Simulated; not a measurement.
# Rb2Pt: which structure is lowest, part 2 of 3

Aim: relax 2 candidate structures of Rb2Pt by the same steps and rank them by energy.

DFT PBE, scalar-relativistic, plane waves, PAW. The steps go on from the part before.

### Step 4. The relaxation (candidate A)

Input file input.yaml:

```yaml
crystal:
  lattice:
    - [-2.2500240192, 2.2500240192, 5.2485208402]
    - [2.2500240192, -2.2500240192, 5.2485208402]
    - [2.2500240192, 2.2500240192, -5.2485208402]
  atoms:
    - { symbol: Rb, position: [0.6529284673, 0.6529284673, 0.0] }
    - { symbol: Rb, position: [0.3470715327, 0.3470715327, 0.0] }
    - { symbol: Pt, position: [0.0, 0.0, 0.0] }
basis:
  ecutwfc: 420
kpoints:
  mp_grid: { grid: [12, 12, 12] }
hamiltonian:
  xc: pbe
scf:
  occupations: { method: gaussian, width: 0.01 }
output:
  forces: true
  stress: true
  eigenvalues: true
relax:
  adjacent_minimum: "off"
  f_tol: 0.01
  max_steps: 80
  cell: { stress_tol: 0.05 }
```

On the command line:

```console
$ dft run input.yaml --threads 1 --pin off --max-ram 2560MiB --backend cpu --events-out ev --progress --plain --runs-dir out
```

What it wrote, cut to the lines that bear on the results:

```text
Warning: RAYON_NUM_THREADS=1 ignored (pool sized by the plan → 1); use --threads N
[...]
Pseudopotentials: kind: paw
Pseudopotential: Rb, paw, valence charge 9, recommended cutoff 420 eV (normal), Rb.paw
Pseudopotential: Pt, paw, valence charge 18, recommended cutoff 420 eV (normal), Pt.paw
Functional definition: PBE
[...]
Crystal: 3 atoms, lattice volume = 106.285 Å³
[...]
  F+E_penalty+E_count = -19057.24470829 eV   max|allowed force component| = 7.166e-3 eV/Å   (the final SCF, on the basis selected at the relaxed cell)
  cell:  # Å, volume = 106.2848 Å³
    - [-2.2500240192, 2.2500240192, 5.2485208402]
    - [2.2500240192, -2.2500240192, 5.2485208402]
    - [2.2500240192, 2.2500240192, -5.2485208402]
  atoms:
    - { symbol: Rb, position: [0.6529284673, 0.6529284673, 0.0] }
    - { symbol: Rb, position: [0.3470715327, 0.3470715327, 0.0] }
    - { symbol: Pt, position: [0.0, 0.0, 0.0] }
```

It took 33 s on 1 thread of Intel Xeon Platinum 8488C (Sapphire Rapids), shared host; peak memory 0.66 GiB.

Relaxation path:

```csv
step,E - E(step 1) (eV/cell),largest force component (eV/Å),pressure (GPa),volume (Å³)
1,0.0000,0.0072,0.03,106.28
2,0.0000,0.0072,0.03,106.28
```

Step 1 is the start. Step 2 repeats the geometry before it on a plane-wave basis chosen anew for that cell, so its energy need not be comparable with the rows above.

Lengths and angles in the start's conventional setting:

|  | before | after | change |
| --- | --- | --- | --- |
| a (Å) | 4.500 | 4.500 | 0.0 % |
| b (Å) | 4.500 | 4.500 | 0.0 % |
| c (Å) | 10.497 | 10.497 | 0.0 % |
| volume (Å³/atom) | 35.43 | 35.43 | 0.0 % |
| shortest distance (Å) | 3.211 | 3.211 | 0.0 % |
| space group (0.01 Å) | I4/mmm | I4/mmm | same |

Forces and stress were held to the start's 16 operations: a distortion of lower symmetry was not tested.

### Step 5. Variant: xc_grid 3, dr2_threshold 1.0e-11

input.yaml: that of step 4 with these lines changed.

```diff
@@ -11,2 +11,3 @@
   ecutwfc: 420
+  xc_grid: 3
 kpoints:
@@ -17,10 +18,6 @@
   occupations: { method: gaussian, width: 0.01 }
+  convergence: { dr2_threshold: 1.0e-11 }
 output:
   forces: true
+  eigenvalues: true
   stress: true
-  eigenvalues: true
-relax:
-  adjacent_minimum: "off"
-  f_tol: 0.01
-  max_steps: 80
-  cell: { stress_tol: 0.05 }
```

On the command line:

```console
$ dft run input.yaml --threads 1 --pin off --max-ram 2560MiB --backend cpu --events-out ev --progress --plain --runs-dir out
```

What it wrote, cut to the lines that bear on the results:

```text
Warning: RAYON_NUM_THREADS=1 ignored (pool sized by the plan → 1); use --threads N
[...]
Pseudopotentials: kind: paw
Pseudopotential: Rb, paw, valence charge 9, recommended cutoff 420 eV (normal), Rb.paw
Pseudopotential: Pt, paw, valence charge 18, recommended cutoff 420 eV (normal), Pt.paw
Functional definition: PBE
[...]
Crystal: 3 atoms, lattice volume = 106.285 Å³
[...]
Fermi energy:    6.911959 eV
[...]
--- Forces (eV/Å), atoms counted from 1 ---
  atom   1  Rb     0.00000000     0.00000000     0.00716690
  atom   2  Rb    -0.00000000    -0.00000000    -0.00716690
  atom   3  Pt     0.00000000     0.00000000     0.00000000
[...]
--- Stress (GPa, compression-positive) ---
        0.030908       0.000000      -0.000000
        0.000000       0.030908       0.000000
       -0.000000       0.000000       0.042756
  P = ⅓ Tr σ = 0.0349 GPa (0.349 kbar)
--- Band table (eV; the first three rows and the last of 163) ---
[... band rows left out ...]
[...]
```

Run time: 21 s. Hardware: 1 thread of Intel Xeon Platinum 8488C (Sapphire Rapids), shared host; peak memory 0.72 GiB.

```
    run     ending  energy change  pressure (GPa)  gap (eV)  force (eV/Å)  cycles  time
 step 4  converged              0             0.0      0.28          0.01       -  33 s
variant  converged   0.0 meV/atom             0.0      0.28          0.01      10  21 s
```

Changing the numerical grids and convergence setting hardly moves the energy: 0.0 meV/atom.

### Step 6. Candidate B: Hg2Rh type (P4/mmm, No. 123)

Symmetry: P4/mmm, No. 123, tetragonal system. The conventional cell has a = 5.255 Å, b = 5.255 Å, c = 3.462 Å, α = 90.00°, β = 90.00°, γ = 90.00°. Rb (site symmetry mmm) is surrounded by 4 Pt at 3.15 Å and 2 Rb at 3.46 Å. Pt (site symmetry 4/mmm) is surrounded by 8 Rb at 3.15 Å and 2 Pt at 3.46 Å.

```
Rb Pt
1.0
     5.25503    0.00000    0.00000
     0.00000    5.25503    0.00000
     0.00000    0.00000    3.46178
Rb Pt
2 1
Direct
  0.00000 0.50000 0.50000
  0.50000 0.00000 0.50000
  0.00000 0.00000 0.00000
```

### Step 7. A first look at the start (candidate B)

Input file input.yaml:

```yaml
crystal:
  lattice:
    - [5.2550255852, 0.0, 0.0]
    - [0.0, 5.2550255852, 0.0]
    - [0.0, 0.0, 3.4617813018]
  atoms:
    - { symbol: Rb, position: [0.0, 0.5, 0.5] }
    - { symbol: Rb, position: [0.5, 0.0, 0.5] }
    - { symbol: Pt, position: [0.0, 0.0, 0.0] }
basis:
  ecutwfc: 420
kpoints:
  mp_grid: { grid: [4, 4, 6] }
hamiltonian:
  xc: pbe
scf:
  occupations: { method: gaussian, width: 0.1 }
  lower_state_search: "off"
output:
  forces: true
  stress: true
  eigenvalues: true
```

On the command line:

```console
$ dft run input.yaml --threads 1 --pin off --max-ram 2560MiB --backend cpu --events-out ev --progress --plain --runs-dir out
```

What it wrote, cut to the lines that bear on the results:

```text
[...]
SCF converged after 7 iterations
Free energy (F): -19056.671558 eV
[...]
E sigma→0 (E₀):  -19056.667114 eV
Entropy (-TS):   -0.008887 eV (-2.962 meV/atom)
Fermi energy:    8.909503 eV
[...]
--- Forces (eV/Å), atoms counted from 1 ---
  atom   1  Rb     0.00000000     0.00000000     0.00000000
  atom   2  Rb     0.00000000     0.00000000     0.00000000
  atom   3  Pt     0.00000000     0.00000000     0.00000000
[...]
--- Stress (GPa, compression-positive) ---
        7.210119       0.000000       0.000000
        0.000000       7.210119       0.000000
        0.000000       0.000000       6.677228
  P = ⅓ Tr σ = 7.0325 GPa (70.325 kbar)
--- Band table (eV; the first three rows and the last of 24) ---
[... band rows left out ...]
[...]
```

Wall time 2.2 s (1 thread of Intel Xeon Platinum 8488C (Sapphire Rapids), shared host); peak memory 0.39 GiB.

The probe gives pressure 7.0 GPa, largest force 0.00 eV/Å, gap on this mesh none (metal). Stress or forces are large, so a loose relaxation on a coarse mesh comes first.

[end of part 2 of 3]
